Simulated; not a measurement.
# C2H7NSi (SMILES C=N[SiH2]C) at r2SCAN0/6-31G(d) (spherical functions)

Aim: the electronic atomisation energy of C2H7NSi at r2SCAN0/6-31G* (spherical functions), from 5 runs. 

Program for the calculation: unnamed code.

63 further runs of the same task are left out: 63 set aside as unsound or not needed. Runs told in other sessions of the task aren't counted.

## (1) The molecule

The species is C2H7NSi (11 atoms), meant as a singlet with charge 0. SMILES: `C=N[SiH2]C`. Geometry: relaxed at PBE0-D4/def2-TZVP. This is one conformer, not always the lowest.

Bond lengths: C1–N2 1.257 Å, N2–Si3 1.747 Å, Si3–C4 1.862 Å, C1–H5 1.097 Å, C1–H6 1.103 Å, Si3–H7 1.497 Å, Si3–H8 1.486 Å, C4–H9 1.092 Å, C4–H10 1.093 Å, C4–H11 1.092 Å. Some angles: C1–N2–Si3 124.0°, N2–Si3–C4 108.8°, N2–C1–H5 120.4°, N2–C1–H6 124.2°, N2–Si3–H7 110.9°, N2–Si3–H8 106.9°, C4–Si3–H7 110.6°, C4–Si3–H8 110.8°, Si3–C4–H9 110.4°, Si3–C4–H10 110.6°.

## (2) The energy at r2SCAN0/6-31G(d) (spherical functions)

File input.yaml:

```yaml
crystal:
  periodic: [false, false, false]
  atoms:
    - symbol: C
      position_ang: [-0.763200, 2.027200, 0.389900]
    - symbol: "N"
      position_ang: [-0.749500, 1.001600, -0.336400]
    - symbol: Si
      position_ang: [-0.379200, -0.602800, 0.247400]
    - symbol: C
      position_ang: [1.068600, -1.271000, -0.713200]
    - symbol: H
      position_ang: [-0.997700, 3.009000, -0.039500]
    - symbol: H
      position_ang: [-0.550300, 2.023600, 1.471900]
    - symbol: H
      position_ang: [-0.075100, -0.581600, 1.713400]
    - symbol: H
      position_ang: [-1.590400, -1.434700, 0.023400]
    - symbol: H
      position_ang: [0.849500, -1.270200, -1.783000]
    - symbol: H
      position_ang: [1.292800, -2.296000, -0.407900]
    - symbol: H
      position_ang: [1.959900, -0.662200, -0.545500]
basis:
  gaussian: {orbitals: 6-31G_st_-spherical.json}
hamiltonian: {xc: {name: r2SCAN0}}
accuracy: high
output: {orbitals: {seedname: orbitals}}
```

The basis set 6-31G* is read from a file made from the Basis Set Exchange's data (not shown).

The run is started by

```console
$ dft run input.yaml --threads 1 --pin off --max-ram 3480MiB --events-out events.jsonl --progress --plain --runs-dir runs
```

Standard output:

```text
Warning: RAYON_NUM_THREADS=1 ignored (pool sized by the plan → 1); use --threads N
Functional definition: r2SCAN0
  name "r2SCAN0"
  parameter a = 0.25
  parameter k0 = 0.174
  parameter k1 = 0.065
  parameter a1 = 4.9479
  exchange = (1 - a)*r2scan_x(k0 = k0, k1 = k1, a1 = a1) + a*exact_x
  correlation = r2scan_c
1802 factors; integrals over basis functions are off by at most 3.9e-9 eV
mean field evaluation 1: about -11545.3898 eV, gradient 5.1e1 eV
mean field evaluation 2: about -11541.0914 eV, gradient 6.5e1 eV
mean field evaluation 4: about -11551.1762 eV, gradient 2.4e0 eV
mean field evaluation 8: about -11551.4591 eV, gradient 1.5e-1 eV
mean field evaluation 16: about -11551.4592 eV, gradient 2.6e-5 eV
mean field -11551.45917132 eV, -424.5082946858 hartree, gradient 7.8e-8 eV, S^2 0.000000; 0 other end points of the search recorded, 0 dependent functions left out
reference -11551.45917189 eV, -424.5082947066 hartree; 20, 20 occupied and 54, 54 virtual orbitals, 1802 factors
Total energy: -11551.45917189 eV, -424.5082947066 hartree
```

It took 13 s on 1 thread of Arm Neoverse V1, shared host; peak memory 0.3 GiB.

## (3) The C atom, same level

File in.yaml:

```yaml
crystal:
  periodic: [false, false, false]
  atoms:
    - symbol: C
      position_ang: [0.000000, 0.000000, 0.000000]
basis:
  gaussian: {orbitals: 6-31G_st_-spherical.json}
magnetization: {spin_polarized: true, initial_magnetization: 2}
hamiltonian: {xc: {name: r2SCAN0}}
accuracy: high
```

The basis set 6-31G* is read from a file made from the Basis Set Exchange's data (not shown).

Run the same way, it converges to -37.82117 Eh (log not shown).

## (4) The H atom

File in.yaml:

```yaml
crystal:
  periodic: [false, false, false]
  atoms:
    - {symbol: H, position_ang: [0.000000, 0.000000, 0.000000]}
basis:
  gaussian:
    orbitals: "6-31G*"
magnetization:
  spin_polarized: true
  initial_magnetization: 1
hamiltonian:
  xc: {name: r2SCAN0}
accuracy: high
```

Run the same way, it converges to -0.49823 Eh (log not shown).

## (5) The N atom, same level

File in.yaml:

```yaml
crystal:
  periodic: [false, false, false]
  atoms:
    - {symbol: "N", position_ang: [0.000000, 0.000000, 0.000000]}
basis:
  gaussian:
    orbitals: 6-31G_st_-spherical.json
total_charge: 0
hamiltonian:
  xc: {name: r2SCAN0}
accuracy: high
magnetization:
  spin_polarized: true
  initial_magnetization: 3
```

The basis set 6-31G* is read from a file made from the Basis Set Exchange's data (not shown).

Run the same way, it converges to -54.56217 Eh (log not shown).

## (6) The Si atom, same level

File input.yaml:

```yaml
crystal:
  periodic: [false, false, false]
  atoms:
    - {symbol: Si, position_ang: [0.000000, 0.000000, 0.000000]}
basis:
  gaussian:
    orbitals: 6-31G_st_-spherical.json
magnetization:
  spin_polarized: true
  initial_magnetization: 2
hamiltonian:
  xc: {name: r2SCAN0}
accuracy: high
```

The basis set 6-31G* is read from a file made from the Basis Set Exchange's data (not shown).

Run the same way, it converges to -289.31941 Eh (log not shown).

## (7) What came out

Level: r2SCAN0/6-31G* (spherical functions).

| quantity | value |
| --- | --- |
| molecule: total energy | -424.50829 Eh |
| molecule: HOMO energy | -7.08 eV |
| molecule: LUMO energy | -0.34 eV |
| molecule: HOMO–LUMO gap | 6.75 eV |
| C atom: total energy | -37.82117 Eh |
| C atom: ⟨S²⟩ | 2.004 |
| H atom: total energy | -0.49823 Eh |
| H atom: ⟨S²⟩ | 0.750 |
| N atom: total energy | -54.56217 Eh |
| N atom: ⟨S²⟩ | 3.753 |
| Si atom: total energy | -289.31941 Eh |
| Si atom: ⟨S²⟩ | 2.004 |
| electronic atomisation energy | 40.730 eV |

Taking the molecule apart into free atoms costs 40.73 eV (3930 kJ/mol), before zero-point energy and without spin-orbit coupling.
